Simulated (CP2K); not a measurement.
# A workflow on GaH2ClO (SMILES [OH][GaH][Cl])

Aim: a structure relaxation (IPEA1-xTB), then the harmonic vibrations of GaH2ClO. 

Program for the calculation: CP2K 2026.2.

3 further runs of the same task are left out: 3 set aside as unsound or not needed.

**1. The structure to begin with**

GaH2ClO: 5 atoms, total charge 0, spin state singlet. SMILES: `[OH][GaH][Cl]`. The shape is that of a PBE0-D4/def2-TZVP optimisation. This is one conformer, not always the lowest. The run starts from this shape.

Bond lengths: O1–Ga2 1.772 Å, Ga2–Cl3 2.145 Å, O1–H4 0.960 Å, Ga2–H5 1.541 Å. Angles: O1–Ga2–Cl3 115.0°, O1–Ga2–H5 122.5°, Cl3–Ga2–H5 122.5°, Ga2–O1–H4 113.5°.

**2. A structure relaxation at IPEA1-xTB (run 1)**

File mol.inp:

```
&GLOBAL
 PROJECT_NAME mol
 RUN_TYPE GEO_OPT
 PRINT_LEVEL LOW
&END GLOBAL

&MOTION
 &GEO_OPT
  OPTIMIZER BFGS
  MAX_ITER 100
  MAX_FORCE 1.0E-04
  RMS_FORCE 6.7E-05
 &END GEO_OPT
 &PRINT
  &TRAJECTORY
   &EACH
    GEO_OPT 1
   &END EACH
  &END TRAJECTORY
  &FORCES ON
   &EACH
    GEO_OPT 1
   &END EACH
  &END FORCES
  &RESTART OFF
  &END RESTART
  &RESTART_HISTORY OFF
  &END RESTART_HISTORY
 &END PRINT
&END MOTION

&FORCE_EVAL
 METHOD QS
 &DFT
  &QS
   METHOD XTB
   EPS_DEFAULT 1.0E-10
   &XTB
    GFN_TYPE TBLITE
    &TBLITE
     METHOD IPEA1
    &END TBLITE
    CHECK_ATOMIC_CHARGES F
   &END XTB
  &END QS
  &POISSON
   PERIODIC NONE
   POISSON_SOLVER ANALYTIC
  &END POISSON
  &SCF
   SCF_GUESS ATOMIC
   EPS_SCF 1.0E-07
   MAX_SCF 150
   ADDED_MOS 2
   &DIAGONALIZATION
    ALGORITHM STANDARD
   &END DIAGONALIZATION
   &MIXING
    METHOD DIRECT_P_MIXING
    ALPHA 0.4
   &END MIXING
  &END SCF
  &PRINT
   &MOMENTS
    PERIODIC F
    REFERENCE COM
    MAX_MOMENT 1
   &END MOMENTS
   &MULLIKEN OFF
   &END MULLIKEN
   &HIRSHFELD OFF
   &END HIRSHFELD
  &END PRINT
 &END DFT
 &SUBSYS
  &CELL
   ABC 13.1 13.2 11.1
   PERIODIC NONE
  &END CELL
  &COORD
   O      5.495150     7.374000     5.111950
   Ga     7.117550     7.066100     5.755050
   Cl     7.575050     5.001400     6.113450
   H      4.975250     6.576200     4.986550
   H      8.124750     8.198600     6.035750
  &END COORD
 &END SUBSYS
&END FORCE_EVAL
```

Run with:

```
$ OMP_NUM_THREADS=1 cp2k.psmp mol.inp > mol.out
```

The program printed:

```text
CP2K| version string:                                       CP2K version 2026.2
[...]
 GLOBAL| Method name                                                        CP2K
[...]
 GLOBAL| Run type                                                        GEO_OPT
[...]
                             - Atoms:                                          5
[...]
                             - Spherical basis functions:                     27
[...]
 Number of electrons:                                                         18
[...]
  *** SCF run converged in    23 steps ***
[...]
 ENERGY| Total FORCE_EVAL ( QS ) energy [hartree]            -11.751391112228452
[...]
 OPT| Step number                                                              0
[...]
 OPT| Total energy [hartree]                                      -11.7513911122
[...]
 OPT| Step number                                                              9
[...]
 OPT| Total energy [hartree]                                      -11.7545107638
[...]
 OPT| Step number                                                             10
[...]
 OPT| Total energy [hartree]                                      -11.7545108659
[...]
 ***                    GEOMETRY OPTIMIZATION COMPLETED                      ***
[...]
  *** SCF run converged in     1 steps ***
[...]
  Fermi energy:                                                -0.30068127083652
[...]
 TB_DIPOLE| Moment [Debye]          0.01404538       0.79985851      -0.06629269
 TB_DIPOLE| Derivative [a.u.]       0.00000000       0.00000000       0.00000000
 ENERGY| Total FORCE_EVAL ( QS ) energy [hartree]            -11.754510865867404
[...]
```

Run time: 1.6 s. Hardware: 1 thread of Intel Xeon Platinum 8259CL at 2.50GHz (Skylake/Cascade Lake), shared host; peak memory 0.19 GiB.

The path in brief:

```tsv
step	energy from the first frame kept (eV)	largest force (eV/Å)
1	0.0000	0.6471
2	-0.0099	0.2873
3	-0.0131	0.0735
4	-0.0138	0.0659
5	-0.0149	0.0956
6	-0.0153	0.0444
7	-0.0154	0.0101
8	-0.0154	0.0143
9	-0.0154	0.0119
10	-0.0154	0.0039
11	-0.0154	0.0039
```

After the run. Bond lengths: O1–Ga2 1.729 Å, Ga2–Cl3 2.125 Å, O1–H4 0.962 Å, Ga2–H5 1.509 Å. Angles: O1–Ga2–Cl3 112.8°, O1–Ga2–H5 123.0°, Cl3–Ga2–H5 124.2°, Ga2–O1–H4 127.2°.

**3. Vibrational wavenumbers at IPEA1-xTB (run 2)**

File run.inp:

```
&GLOBAL
  PROJECT run
  RUN_TYPE VIBRATIONAL_ANALYSIS
  PRINT_LEVEL LOW
&END GLOBAL

&VIBRATIONAL_ANALYSIS
  DX 0.01
  INTENSITIES T
  NPROC_REP 1
  &PRINT
    &PROGRAM_RUN_INFO ON
    &END PROGRAM_RUN_INFO
  &END PRINT
&END VIBRATIONAL_ANALYSIS

&FORCE_EVAL
  METHOD QUICKSTEP
  &DFT
    # Quickstep
    &QS
      METHOD XTB
      EPS_DEFAULT 1.0E-10
      &XTB
        GFN_TYPE TBLITE
        &TBLITE
          METHOD IPEA1
        &END TBLITE
        CHECK_ATOMIC_CHARGES F
      &END XTB
    &END QS
    &POISSON
      PERIODIC NONE
      POISSON_SOLVER ANALYTIC
    &END POISSON
    # SCF settings
    &SCF
      SCF_GUESS ATOMIC
      EPS_SCF 1.0E-08
      MAX_SCF 150
      ADDED_MOS 2
      &DIAGONALIZATION
        ALGORITHM STANDARD
      &END DIAGONALIZATION
      &MIXING
        METHOD DIRECT_P_MIXING
        ALPHA 0.4
      &END MIXING
    &END SCF
    # extra output
    &PRINT
      &MOMENTS
        PERIODIC F
        REFERENCE COM
        MAX_MOMENT 1
      &END MOMENTS
      &MULLIKEN OFF
      &END MULLIKEN
      &HIRSHFELD OFF
      &END HIRSHFELD
    &END PRINT
  &END DFT
  &SUBSYS
    # vacuum box
    &CELL
      ABC 13.2 13.2 11.2
      PERIODIC NONE
    &END CELL
    &COORD
      O      5.652260     7.295165     5.205083
      Ga     7.246630     7.056310     5.831192
      Cl     7.693430     5.008854     6.183996
      H      4.994234     6.619536     5.016004
      H      8.205766     8.191146     6.093362
    &END COORD
  &END SUBSYS
&END FORCE_EVAL
```

Run with:

```
$ OMP_NUM_THREADS=1 cp2k.psmp -i run.inp -o run.out
```

The program printed:

```text
CP2K| version string:                                       CP2K version 2026.2
[...]
 GLOBAL| Method name                                                        CP2K
[...]
 GLOBAL| Run type                                           VIBRATIONAL_ANALYSIS
[...]
                             - Atoms:                                          5
[...]
                             - Spherical basis functions:                     27
[...]
  Dipole moment [Debye]
    X=   -0.00173826 Y=    0.00074589 Z=    0.00070510     Total=     0.00201868
 VIB|
[...]
 VIB|Frequency (cm^-1)  1.7457780631E+02    3.3067238036E+02    4.6405112202E+02
 VIB|IR int (KM/Mole)   5.9992776474E+00    1.7310094748E+01    3.9918951537E+01
[...]
 VIB|Frequency (cm^-1)  5.8459505542E+02    6.1571601283E+02    7.1119268756E+02
 VIB|IR int (KM/Mole)   2.0435277128E-01    4.9363523467E+01    9.8240877703E+01
[...]
 VIB|Frequency (cm^-1)  7.9541433950E+02    2.7107502407E+03    4.0913520225E+03
 VIB|IR int (KM/Mole)   1.5971623093E+01    1.4343371090E+01    4.3409766798E+01
[...]
```

It took 2.9 s on 1 thread of Intel Xeon Platinum 8259CL at 2.50GHz (Skylake/Cascade Lake), shared host; peak memory 0.2 GiB.

**4. Results**

| quantity | value |
| --- | --- |
| run 1, IPEA1-xTB: total energy at the end | -11.75451 Eh |
| run 1, IPEA1-xTB: dipole moment (from atomic charges alone) | 0.80 D |
| run 2, IPEA1-xTB: lowest harmonic wavenumber | 175 cm⁻¹ |
| run 2, IPEA1-xTB: highest harmonic wavenumber | 4091 cm⁻¹ |
| run 2, IPEA1-xTB: zero-point energy | 62.7 kJ/mol |

**Reading.** The dipole (run 1, IPEA1-xTB) comes from point charges on the atoms alone, without atomic dipoles, so it is partial. The optimisation (run 1, IPEA1-xTB) took 10 steps and changed the energy by -0.085 eV. All 9 modes (run 2, IPEA1-xTB) are real, so the shape is a minimum at this level.
